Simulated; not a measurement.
This script for a rigid scan of one bond length of C2H6BN, SMILES CN1BC1 with the program, Python API holds a mistake.

Input file `c2h6bn.xyz`:
```text
10

C    -0.36610    1.09650    0.37120
N     0.50000    0.34840   -0.47580
B    -0.27390   -0.92560   -1.03480
C     0.90000   -0.89890    0.11710
H    -1.18820    0.53510    0.87690
H     0.17440    1.71510    1.11600
H    -0.90740    1.88770   -0.27640
H    -1.00830   -1.43880   -1.70990
H     0.43080   -1.07920    1.18490
H     1.82180   -1.29150   -0.16620
```

`run_scan.py`
```python
'''Stretching a bond of C2H6BN, the rest held rigid.'''

from dataclasses import dataclass

import dft as az
import matplotlib.pyplot as plt
import numpy as np


@dataclass(frozen=True)
class Options:
    cutoff_ev: str = 'def2-SVP'
    functional: str = 'pbe'


settings = Options()

mol = az.Crystal.molecule_from_extxyz('c2h6bn.xyz')

symbols = [site.symbol for site in mol.cartesian_sites]
start = np.array([site.position_ang for site in mol.cartesian_sites])
axis = (start[9] - start[3]) / np.linalg.norm(start[9] - start[3])
moving = [9]
lengths, energies = [0.916, 0.958, 1.0, 1.041, 1.083, 1.125, 1.166, 1.229], []
for length in lengths:
    xyz = start.copy()
    xyz[moving] += (length - np.linalg.norm(start[9] - start[3])) * axis
    point = az.Crystal.molecule()
    for symbol, place in zip(symbols, xyz):
        point = point.atom(symbol, place.tolist())
    base = point.calculation().basis(settings.cutoff_ev).functional(settings.functional)
    r = base.run(threads=1).report
    energies.append(r['free_energy_ev'])
    print(f'r = {length:6.3f} A  E = {energies[-1]:.5f} eV  <S^2> = {abs(r["mean_field"]["state"]["spin_squared"]):.3f}')

# quartic fit about the minimum
fit = np.polynomial.Polynomial.fit(lengths, np.array(energies) - min(energies), 4).convert()
roots = [r.real for r in fit.deriv().roots() if abs(r.imag) < 1e-9 and fit.deriv(2)(r.real) > 0]
r_e = min(roots, key=lambda r: abs(r - lengths[int(np.argmin(energies))]))
print(f'minimum of the fit at {r_e:.4f} A, force constant {fit.deriv(2)(r_e):.2f} eV/A^2')
plt.figure(figsize=(4.5, 3))
plt.plot(lengths, np.array(energies) - min(energies), 'o-')
plt.xlabel('bond length (A)')
plt.ylabel('E - E(min) (eV)')
plt.tight_layout()
plt.savefig('scan.png', dpi=100)
```

```console
$ python run_scan.py
Traceback (most recent call last):
  File "run_scan.py", line 31, in <module>
    base = point.calculation().basis(settings.cutoff_ev).functional(settings.functional)
           ~~~~~~~~~~~~~~~~~~~~~~~~~^^^^^^^^^^^^^^^^^^^^
  ...
dft.errors.InputError: .basis: cutoff (an energy: a number in eV, or e.g. 30 * az.Ry) is a number, got 'def2-SVP'
$ echo $?
1
```
(Library frames cut from the traceback.)

Why does it end like this?

The fault: the basis name must go under gaussian=. The correction:

```diff
--- before
+++ after
@@ -11,3 +11,3 @@
 class Options:
-    cutoff_ev: str = 'def2-SVP'
+    basis_set: str = 'def2-SVP'
     functional: str = 'pbe'
@@ -30,3 +30,3 @@
         point = point.atom(symbol, place.tolist())
-    base = point.calculation().basis(settings.cutoff_ev).functional(settings.functional)
+    base = point.calculation().basis(gaussian=settings.basis_set).functional(settings.functional)
     r = base.run(threads=1).report
```

After the fix:

```console
$ python run_scan.py
r =  0.916 A  E = -4325.59938 eV  <S^2> = 0.000
r =  0.958 A  E = -4325.98060 eV  <S^2> = 0.000
r =  1.000 A  E = -4326.23052 eV  <S^2> = 0.000
r =  1.041 A  E = -4326.37374 eV  <S^2> = 0.000
r =  1.083 A  E = -4326.43867 eV  <S^2> = 0.000
r =  1.125 A  E = -4326.43838 eV  <S^2> = 0.000
r =  1.166 A  E = -4326.38889 eV  <S^2> = 0.000
r =  1.229 A  E = -4326.24249 eV  <S^2> = 0.000
minimum of the fit at 1.1033 A, force constant 32.39 eV/A^2
```

Total energies depend on the basis set; only differences at equal settings carry meaning. The rest of the molecule is held rigid at a force-field or estimated start geometry, and the basis set is modest; single-reference methods fail as a bond breaks. The orbitals are restricted, so S² is zero by construction. Hardware and time: 15 s on 1 thread of Arm Neoverse V2 (shared host), peak memory 0.22 GiB.
